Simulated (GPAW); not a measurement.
Runs of GPAW 26.7.0 on GeW. It takes space group Fm-3m (No. 225, cubic). The conventional cell has a = 5.155 Å, b = 5.155 Å, c = 5.155 Å, α = 90.00°, β = 90.00°, γ = 90.00°. Ge (site symmetry m-3m) is surrounded by 6 W at 2.58 Å. W (site symmetry m-3m) is surrounded by 6 Ge at 2.58 Å. The cell was built by a generator and needn't be a form met in nature.

```tsv
task	level	potentials or basis	cell	k mesh	optimizer	fmax	max steps	eigensolver	gap on the mesh (eV)	pressure (GPa)	relaxed volume (Å³/atom)
relaxation of cell and atoms	r2SCAN	GPAW PAW data sets (gpaw-data 1.2.1), pw	relaxed	8 × 8 × 8	BFGS	0.02 eV/Å	60	-	none	0.0	(c)
relaxation of cell and atoms	BLYP	PAW data sets generated in the run's folder for this functional, pw	relaxed	8 × 8 × 8	BFGS	0.02 eV/Å	60	davidson	none	0.0	17.99
relaxation of cell and atoms	RPBE	the program's PAW data sets (release 1.2.1) made for this functional, pw	relaxed	8 × 8 × 8	BFGS	0.02 eV/Å	60	-	none	0.0	17.46
relaxation of cell and atoms	PW91	PAW data sets generated in the run's folder for this functional, pw	relaxed	8 × 8 × 8	BFGS	0.02 eV/Å	60	-	none	0.0	(a)
relaxation of cell and atoms	PBE	GPAW PAW data sets (gpaw-data 1.2.1), pw	relaxed	8 × 8 × 8	BFGS	0.02 eV/Å	60	-	none	0.0	17.17
relaxation of cell and atoms	SCAN	GPAW PAW data sets (gpaw-data 1.2.1), pw	relaxed	8 × 8 × 8	BFGS	0.02 eV/Å	60	-	none	0.0	16.41
relaxation of cell and atoms	PBEsol	PAW data sets generated in the run's folder for this functional, pw	relaxed	8 × 8 × 8	BFGS	0.02 eV/Å	60	-	none	0.1	(b)
relaxation of cell and atoms	LDA	the program's PAW data sets (release 1.2.1) made for this functional, pw	relaxed	8 × 8 × 8	BFGS	0.02 eV/Å	60	-	none	0.0	16.24
single point	PBE	GPAW PAW data sets (gpaw-data 1.2.1), pw	as given	9 × 9 × 9	-	-	-	-	none	0.3	-
```

Alike in all rows: no spin polarisation; cutoff (eV) 600; smearing fermi-dirac 0.05 eV.

Question: Fill in the values left out.

Answer: (a) 17.18; (b) 16.60; (c) 16.85.

Caveats: the real-space grid changes only in steps as the cell moves (some runs); the PAW data sets were made with another functional, which shifts forces and pressure a little (some runs).

A k mesh can miss the band edges, and the runs leave out spin-orbit coupling on Ge, W.

A gap of «none» marks a metal or a gap under the smearing width.

Not every run made on this cell is shown here.

Cost: 9 timed runs behind this (inputs of 2 atoms) needed 13 s to 3.5 min of wall time each (median 35 s), on one thread of Arm Neoverse V2. Among them: PBE single point, 13 s; RPBE cell relaxation, 32 s; PW91 cell relaxation, 33 s; LDA cell relaxation, 40 s; BLYP cell relaxation, 40 s; SCAN cell relaxation, 3.5 min. This isn't a like-for-like benchmark. The hosts were shared, so the times are rough.
